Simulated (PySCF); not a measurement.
# C5H12BNO: runs on many settings, part 2 of 2

PySCF 2.14.0. Atoms count from 0. Earlier steps stand in the parts before.

## 4. TDDFT and polarisability: mPW1PW91/def2-SVPD

Job settings and geometry (Å):

```
{"job": {"kind": "uv", "xc": "mPW1PW91", "basis": "def2-SVPD", "nstates": 1, "ntriplets": 2, "tda": true, "scf": {"diis": false, "max_cycle": 90}}, "charge": 0, "multiplicity": 1}
C      3.358605    -0.203324    -1.358390
C      2.167449     0.090617    -0.909671
C      1.180415     0.336722    -0.538379
B     -0.105461     0.647150    -0.106775
N      0.228835     1.419420     1.314898
O     -0.770605    -0.366690     0.251158
C     -2.018907    -0.309771     0.380920
C     -2.567365    -1.551699     0.175431
H      3.412923    -1.161198    -1.564241
H      3.548633     0.306209    -2.175603
H      4.039332     0.013673    -0.684796
H     -0.619832     1.420947    -0.651075
H      0.442499     0.744310     1.888069
H     -0.494933     1.882573     1.616209
H      0.942459     1.969762     1.185806
H     -2.251548     0.000628     1.297327
H     -2.409232     0.337933    -0.259466
H     -2.191753    -2.190637     0.814091
H     -2.357266    -1.859720    -0.728771
H     -3.538883    -1.517296     0.288348
```

With the program's defaults for keys left out, this is: TDA mPW1PW91/def2-SVPD, vertical, gas phase, core orbitals frozen in the response.

The program printed:

```text
final grid: 153912 points
cycle   1  E = -351.7674790071  dE =  3.026e+00  |g| = 9.284e-01  |ddm| = 9.593e+01
cycle   2  E = -351.6290680466  dE =  1.384e-01  |g| = 1.238e+00  |ddm| = 2.785e+01
cycle   3  E = -351.3969377570  dE =  2.321e-01  |g| = 1.672e+00  |ddm| = 1.709e+01
cycle   4  E = -344.9650348098  dE =  6.432e+00  |g| = 3.997e+00  |ddm| = 8.465e+02
cycle   5  E = -297.4983149575  dE =  4.747e+01  |g| = 1.231e+01  |ddm| = 8.461e+02
cycle   6  E = -44.7743630207  dE =  2.527e+02  |g| = 2.287e+01  |ddm| = 4.573e+03
cycle   7  E = -114.2803157347  dE = -6.951e+01  |g| = 1.845e+01  |ddm| = 4.489e+03
cycle   8  E = 112.3291670154  dE =  2.266e+02  |g| = 2.276e+01  |ddm| = 1.351e+04
cycle   9  E = 29.6029183301  dE = -8.273e+01  |g| = 2.190e+01  |ddm| = 1.358e+04
cycle  10  E = 91.2204054343  dE =  6.162e+01  |g| = 2.235e+01  |ddm| = 1.233e+04
[... 70 cycles left out ...]
cycle  81  E = 45.6756214721  dE = -4.382e+01  |g| = 2.178e+01  |ddm| = 1.278e+04
cycle  82  E = 89.4954959504  dE =  4.382e+01  |g| = 2.240e+01  |ddm| = 1.278e+04
cycle  83  E = 45.6756214720  dE = -4.382e+01  |g| = 2.178e+01  |ddm| = 1.278e+04
cycle  84  E = 89.4954959504  dE =  4.382e+01  |g| = 2.240e+01  |ddm| = 1.278e+04
cycle  85  E = 45.6756214721  dE = -4.382e+01  |g| = 2.178e+01  |ddm| = 1.278e+04
cycle  86  E = 89.4954959502  dE =  4.382e+01  |g| = 2.240e+01  |ddm| = 1.278e+04
cycle  87  E = 45.6756214721  dE = -4.382e+01  |g| = 2.178e+01  |ddm| = 1.278e+04
cycle  88  E = 89.4954959507  dE =  4.382e+01  |g| = 2.240e+01  |ddm| = 1.278e+04
cycle  89  E = 45.6756214721  dE = -4.382e+01  |g| = 2.178e+01  |ddm| = 1.278e+04
cycle  90  E = 89.4954959505  dE =  4.382e+01  |g| = 2.240e+01  |ddm| = 1.278e+04
SCF not converged, last energy = 89.4954959505
```

Run time: 2.8 min. Hardware: 1 thread of Arm Neoverse V1, shared host; peak memory 0.84 GiB.

**What went wrong.** The SCF swings between two densities 43.82 Eh apart: plain iteration without DIIS overshoots. Besides, the coordinates were scaled in this input. The remedy is to turn DIIS on, and undo the other change. Numbers printed on the way are no properties of the molecule.

## 5. Shielding tensors: mPW1PW91/6-31G-J

Job settings and geometry (Å):

```
{"job": {"kind": "nmr", "xc": "mPW1PW91", "basis": "6-31G-J", "pop": false, "scf": {"max_cycle": 87}}, "charge": -1, "multiplicity": 1}
C      3.731783    -0.225916    -1.509322
C      2.408277     0.100686    -1.010746
C      1.311572     0.374136    -0.598199
B     -0.117179     0.719056    -0.118639
N      0.254261     1.577133     1.460998
O     -0.856228    -0.407433     0.279065
C     -2.243230    -0.344190     0.423244
C     -2.852628    -1.724110     0.194923
H      3.792137    -1.290220    -1.738045
H      3.942926     0.340232    -2.417337
H      4.488147     0.015192    -0.760885
H     -0.688702     1.578830    -0.723417
H      0.491666     0.827011     2.097854
H     -0.549926     2.091748     1.795788
H      1.047177     2.188625     1.317562
H     -2.501720     0.000698     1.441474
H     -2.676924     0.375481    -0.288295
H     -2.435281    -2.434041     0.904546
H     -2.619185    -2.066355    -0.809745
H     -3.932092    -1.685885     0.320387
```

Level: mPW1PW91/6-31G-J.

The program printed:

```text
KeyError: 'Element b (Z=5) not found in basis 6-31G-J version 0'
```

It took 0.01 s on 1 thread of Arm Neoverse V1, shared host.

Why it failed: The basis 6-31G-J has no functions for an element of the molecule, so the input was refused before any integral. Besides, the charge was set to -1 in this input. Cure: choose a basis that covers all elements, and undo the other change.

## 6. Spin-spin couplings: PBE0/MINI

Same as in step 5 but for these lines:

```diff
@@ -1,2 +1,2 @@
-{"job": {"kind": "nmr", "xc": "mPW1PW91", "basis": "6-31G-J", "pop": false, "scf": {"max_cycle": 87}}, "charge": -1, "multiplicity": 1}
+{"job": {"kind": "j", "xc": "PBE0", "basis": "MINI", "scf": {"damp": 0.9, "max_cycle": 84}}, "charge": 0, "multiplicity": 1}
 C      3.731783    -0.225916    -1.509322
```

Level: PBE0/MINI indirect spin-spin coupling, non-relativistic, gas phase.

The program printed:

```text
damping 0.90 in the first 6 cycles
final grid: 153912 points
cycle   1  E = -349.2778744977  dE =  1.241e+00  |g| = 5.183e-01  |ddm| = 6.449e+00
cycle   2  E = -349.3111944308  dE = -3.332e-02  |g| = 4.145e-01  |ddm| = 1.807e-01
cycle   3  E = -349.3320854650  dE = -2.089e-02  |g| = 3.330e-01  |ddm| = 1.428e-01
cycle   4  E = -349.3454034282  dE = -1.332e-02  |g| = 2.684e-01  |ddm| = 1.141e-01
cycle   5  E = -349.3539894610  dE = -8.586e-03  |g| = 2.172e-01  |ddm| = 9.173e-02
cycle   6  E = -349.3538332356  dE =  1.562e-04  |g| = 2.444e-01  |ddm| = 7.559e-01
cycle   7  E = -349.3449218458  dE =  8.911e-03  |g| = 2.943e-01  |ddm| = 8.151e-01
cycle   8  E = -349.3698949992  dE = -2.497e-02  |g| = 6.814e-02  |ddm| = 4.673e-01
cycle   9  E = -349.3712459573  dE = -1.351e-03  |g| = 6.711e-03  |ddm| = 8.915e-02
cycle  10  E = -349.3712576239  dE = -1.167e-05  |g| = 2.800e-03  |ddm| = 1.349e-02
cycle  11  E = -349.3712598982  dE = -2.274e-06  |g| = 3.853e-04  |ddm| = 4.348e-03
cycle  12  E = -349.3712599511  dE = -5.290e-08  |g| = 7.873e-05  |ddm| = 8.100e-04
cycle  13  E = -349.3712599530  dE = -1.959e-09  |g| = 1.910e-05  |ddm| = 1.404e-04
cycle  14  E = -349.3712599531  dE = -1.253e-10  |g| = 2.458e-06  |ddm| = 3.597e-05
converged SCF energy = -349.3712599531

Indirect spin-spin couplings (Hz)
  i      j    bonds     total        FC       PSO       DSO        SD
  0 C    1 C    1     41.767    43.356    -1.790     0.201         -
  0 C    2 C    2      1.981     2.489    -0.383    -0.125         -
  0 C    3 B    3      0.850     0.882    -0.000    -0.057     0.026
  0 C    4 N    4      0.277     0.263     0.002     0.011     0.001
  0 C    5 O    4      0.342     0.322     0.006     0.013         -
  0 C    8 H    1     72.821    71.770     0.295     0.756         -
  0 C    9 H    1     72.937    71.887     0.295     0.755         -
  0 C   10 H    1     72.336    71.271     0.302     0.763         -
  0 C   11 H    4     -0.832    -0.649    -0.021    -0.163         -
  0 C   13 H    5     -0.253    -0.034     0.007    -0.226         -
  0 C   15 H    6     -0.177    -0.030     0.004    -0.150         -
  1 C    2 C    1     83.942    78.468     5.282     0.191         -
  1 C    3 B    2      6.979     6.730     0.352    -0.091    -0.013
  1 C    4 N    3     -1.182    -1.224     0.061     0.012    -0.031
  1 C    5 O    3     -2.050    -2.452     0.386     0.016         -
  1 C    6 C    4      0.429     0.481     0.005    -0.057         -
  1 C    8 H    2     -8.112    -7.994    -0.004    -0.115         -
  1 C    9 H    2     -8.043    -7.916    -0.007    -0.120         -
  1 C   10 H    2     -8.043    -7.925     0.000    -0.119         -
  1 C   11 H    3      2.683     2.715     0.200    -0.232         -
  1 C   12 H    4     -0.241    -0.081    -0.079    -0.081         -
  1 C   14 H    4     -0.200    -0.062    -0.174     0.035         -
  1 C   16 H    5     -0.170    -0.014     0.020    -0.175         -
  2 C    3 B    1     59.463    60.105    -1.209     0.337     0.230
  2 C    4 N    2     -1.602    -1.568    -0.058    -0.023     0.046
  2 C    5 O    2     -8.338    -8.216    -0.085    -0.037         -
  2 C    6 C    3      4.506     4.509     0.050    -0.053         -
  2 C    7 C    4     -0.300    -0.294     0.021    -0.027         -
  2 C    8 H    3      3.730     4.039     0.050    -0.359         -
  2 C    9 H    3      3.764     4.082     0.043    -0.361         -
  2 C   10 H    3      3.723     4.033     0.050    -0.359         -
  2 C   11 H    2     -1.820    -2.055     0.117     0.118         -
  2 C   12 H    3      0.494     0.190     0.189     0.115         -
  2 C   13 H    3      1.940     2.076     0.201    -0.337         -
  2 C   14 H    3      0.657     0.207     0.179     0.271         -
  2 C   15 H    4     -0.264    -0.181     0.130    -0.213         -
  2 C   16 H    4     -0.224    -0.244     0.131    -0.111         -
  3 B    4 N    1      0.168     0.719    -0.147    -0.085    -0.319
  3 B    5 O    1     -3.275    -6.878     3.806    -0.189    -0.014
  3 B    6 C    2     -0.104     0.020    -0.079    -0.047     0.003
  3 B    7 C    3      2.271     2.357     0.002    -0.096     0.008
  3 B    8 H    4     -0.816    -0.649     0.005    -0.188     0.016
  3 B    9 H    4     -0.923    -0.777     0.010    -0.171     0.016
  3 B   10 H    4     -0.763    -0.595     0.007    -0.192     0.017
  3 B   11 H    1     87.018    85.766    -0.563     1.525     0.290
  3 B   12 H    2     -1.251    -1.332     0.016     0.051     0.014
  3 B   13 H    2     -1.324    -1.259     0.021    -0.085    -0.002
  3 B   14 H    2     -1.309    -1.335     0.046    -0.032     0.011
  3 B   15 H    3     -0.263     0.048    -0.082    -0.214    -0.014
  3 B   16 H    3     -0.070    -0.139    -0.130     0.193     0.005
  3 B   17 H    4     -0.495    -0.164     0.028    -0.374     0.016
  3 B   18 H    4     -0.318    -0.118    -0.007    -0.202     0.009
  3 B   19 H    4      0.213     0.539     0.060    -0.393     0.007
  4 N    5 O    2      2.766     2.501    -0.042     0.008     0.299
  4 N    6 C    3      0.379     0.379    -0.013     0.003     0.010
  4 N    9 H    5     -0.238    -0.273    -0.019     0.051     0.003
  4 N   10 H    5     -0.786    -0.806    -0.004     0.015     0.008
  4 N   11 H    2     -2.267    -2.113    -0.108    -0.038    -0.008
  4 N   12 H    1    -30.368   -29.037    -0.817    -0.386    -0.128
  4 N   13 H    1    -30.475   -29.094    -0.908    -0.374    -0.098
  4 N   14 H    1    -31.104   -29.815    -0.810    -0.371    -0.108
  4 N   15 H    4     -0.896    -0.843    -0.028    -0.057     0.032
  4 N   16 H    4     -0.262    -0.251    -0.052     0.027     0.013
  5 O    6 C    1     15.321    13.914     1.571    -0.165         -
  5 O    7 C    2     -4.954    -4.951     0.007    -0.010         -
  5 O    8 H    5     -1.135    -1.128    -0.024     0.018         -
  5 O    9 H    5     -0.424    -0.459    -0.033     0.068         -
  5 O   10 H    5     -0.157    -0.190    -0.024     0.057         -
  5 O   11 H    2      0.636    -0.329     0.963     0.002         -
  5 O   12 H    3     -0.175     0.053    -0.092    -0.136         -
  5 O   13 H    3      0.284     0.185     0.068     0.030         -
  5 O   14 H    3     -0.275    -0.515     0.039     0.201         -
  5 O   15 H    2     -2.379    -1.872    -0.531     0.025         -
  5 O   16 H    2     -1.129    -1.086    -0.087     0.044         -
  5 O   17 H    3     -0.168     0.088    -0.208    -0.047         -
  5 O   18 H    3     -0.322    -0.156    -0.126    -0.040         -
  5 O   19 H    3     -5.540    -5.748    -0.011     0.219         -
  6 C    7 C    1     23.748    24.339    -0.796     0.204         -
  6 C    9 H    6     -0.163    -0.036     0.010    -0.137         -
  6 C   10 H    6     -0.179    -0.044     0.012    -0.146         -
  6 C   11 H    3      3.442     3.411    -0.068     0.099         -
  6 C   14 H    4     -0.300    -0.001     0.044    -0.343         -
  6 C   15 H    1     75.647    74.538    -0.111     1.220         -
  6 C   16 H    1     76.465    75.419    -0.161     1.207         -
  6 C   17 H    2     -4.200    -4.107    -0.019    -0.074         -
  6 C   18 H    2     -4.101    -4.010    -0.022    -0.070         -
  6 C   19 H    2     -2.258    -2.194     0.024    -0.088         -
  7 C   11 H    4     -0.373    -0.202     0.017    -0.188         -
  7 C   13 H    5     -0.153    -0.026     0.017    -0.144         -
  7 C   14 H    5     -0.240    -0.007     0.044    -0.278         -
  7 C   15 H    2     -2.572    -2.386    -0.059    -0.127         -
  7 C   16 H    2     -2.856    -2.656    -0.064    -0.136         -
  7 C   17 H    1     72.354    71.384     0.129     0.842         -
  7 C   18 H    1     72.777    71.820     0.118     0.838         -
  7 C   19 H    1     70.466    69.543     0.104     0.819         -
  8 H    9 H    2    -10.230    -8.672     0.796    -2.354         -
  8 H   10 H    2    -10.294    -8.749     0.800    -2.345         -
  8 H   12 H    6     -0.322    -0.020     0.043    -0.345         -
  8 H   13 H    6     -0.697     0.042     0.141    -0.881         -
  8 H   14 H    6     -0.445    -0.019     0.095    -0.521         -
  8 H   15 H    7     -0.378     0.064     0.071    -0.514         -
  8 H   16 H    7     -0.377    -0.004     0.052    -0.425         -
  8 H   19 H    8     -0.297     0.015     0.056    -0.368         -
  9 H   10 H    2    -10.234    -8.683     0.801    -2.352         -
  9 H   11 H    5      1.542     1.872    -0.007    -0.323         -
  9 H   12 H    6     -0.547    -0.026     0.105    -0.626         -
  9 H   13 H    6     -0.654     0.009     0.118    -0.780         -
  9 H   14 H    6     -0.170    -0.024     0.013    -0.159         -
  9 H   15 H    7     -0.490     0.004     0.097    -0.591         -
  9 H   16 H    7     -0.326    -0.002     0.047    -0.370         -
  9 H   17 H    8     -0.306     0.007     0.057    -0.370         -
  9 H   18 H    8     -0.168    -0.000     0.017    -0.185         -
  9 H   19 H    8     -0.360     0.016     0.080    -0.456         -
 10 H   13 H    6     -0.478     0.148     0.082    -0.708         -
 10 H   15 H    7     -0.350     0.073     0.071    -0.494         -
 10 H   16 H    7     -0.439     0.022     0.087    -0.548         -
 10 H   17 H    8     -0.239     0.001     0.035    -0.274         -
 10 H   18 H    8     -0.274    -0.000     0.048    -0.321         -
 10 H   19 H    8     -0.401     0.001     0.088    -0.490         -
 11 H   12 H    3      0.864     2.414     0.402    -1.952         -
 11 H   13 H    3      0.862     0.579    -0.066     0.349         -
 11 H   14 H    3     -0.152     0.108     0.084    -0.343         -
 11 H   15 H    4     -0.534    -0.183     0.062    -0.413         -
 11 H   16 H    4      1.646     0.209    -0.409     1.846         -
 11 H   17 H    5     -0.890    -0.009     0.217    -1.098         -
 11 H   18 H    5     -0.256     0.020     0.045    -0.321         -
 11 H   19 H    5     -0.639    -0.068     0.162    -0.732         -
 12 H   13 H    2     -7.849    -5.038     1.303    -4.115         -
 12 H   14 H    2     -8.067    -5.228     1.265    -4.104         -
 12 H   15 H    5      0.473    -0.054    -0.180     0.707         -
 12 H   16 H    5     -0.788     0.003     0.202    -0.993         -
 12 H   18 H    6     -0.552    -0.000     0.153    -0.705         -
 12 H   19 H    6     -0.487     0.004     0.142    -0.633         -
 13 H   14 H    2     -8.056    -5.084     1.328    -4.299         -
 13 H   15 H    5      1.084    -0.129    -0.309     1.522         -
 13 H   16 H    5      0.335    -0.006    -0.069     0.411         -
 13 H   17 H    6     -0.380     0.002     0.096    -0.479         -
 13 H   18 H    6     -0.624    -0.005     0.184    -0.803         -
 13 H   19 H    6     -0.312     0.000     0.111    -0.423         -
 14 H   15 H    5     -1.037    -0.049     0.168    -1.156         -
 14 H   16 H    5     -0.886    -0.027     0.202    -1.061         -
 14 H   17 H    6     -0.755     0.002     0.164    -0.921         -
 14 H   18 H    6     -0.766     0.014     0.198    -0.979         -
 14 H   19 H    6     -0.757     0.036     0.196    -0.989         -
 15 H   16 H    2     -7.632    -6.759     0.411    -1.284         -
 15 H   17 H    3      1.704     1.928     0.057    -0.281         -
 15 H   18 H    3      5.652     7.679     0.556    -2.583         -
 15 H   19 H    3      0.294     0.494     0.043    -0.244         -
 16 H   17 H    3      5.555     7.606     0.541    -2.592         -
 16 H   18 H    3      1.619     1.861     0.037    -0.280         -
 16 H   19 H    3      0.422     0.657     0.034    -0.269         -
 17 H   18 H    2     -9.038    -7.653     0.679    -2.063         -
 17 H   19 H    2     -9.231    -7.700     0.708    -2.239         -
 18 H   19 H    2     -9.226    -7.677     0.701    -2.250         -
```

Wall time 10 s (1 thread of Arm Neoverse V1, shared host).

A normal end doesn't make this result sound: the basis MINI is minimal. Its HOMO lies at -7.89 eV, against -7.64 eV in step 3 (BHandHLYP/def2-SVP), a different level, so the two don't compare directly.

## 7. Outcome

This closing draws on all 2 parts.

| quantity | value |
| --- | --- |
| 13C shifts against TMS (OLYP/pcSseg-1) | 91.5, 90.6, 70.6, 21.8, 7.0 ppm |
| 1H shifts against TMS (OLYP/pcSseg-1, means over atoms taken as alike) | 4.04, 3.89, 3.67, 2.19, 2.03, 1.26 ppm |
| 11B shifts against BF3·OEt2 (OLYP/pcSseg-1) | -3.5 ppm |
| 15N shifts against NH3 (OLYP/pcSseg-1) | 61.6 ppm |
| 17O shifts against H2O (OLYP/pcSseg-1) | 103.8 ppm |
| largest coupling of the table (BHandHLYP/def2-SVP) | 1J(C,C) C1–C2, 374.8 Hz |
| property runs in this session | 5, of which 2 failed and 1 gave unsound results |

In words: Single values in the summary come from the first sound run of each kind (OLYP/pcSseg-1; BHandHLYP/def2-SVP), which need not be the best level. At OLYP/pcSseg-1: The largest span, 268 ppm, is at C2, where the paramagnetic term is -167 ppm. In the run at BHandHLYP/def2-SVP, the largest coupling of the table is C1–C2, 374.8 Hz, of which the Fermi-contact term gives 369.5 Hz. Couplings across rotatable bonds belong to this one conformer; where others are populated, the observed values are averages. Couplings from bases without tight functions are rough.
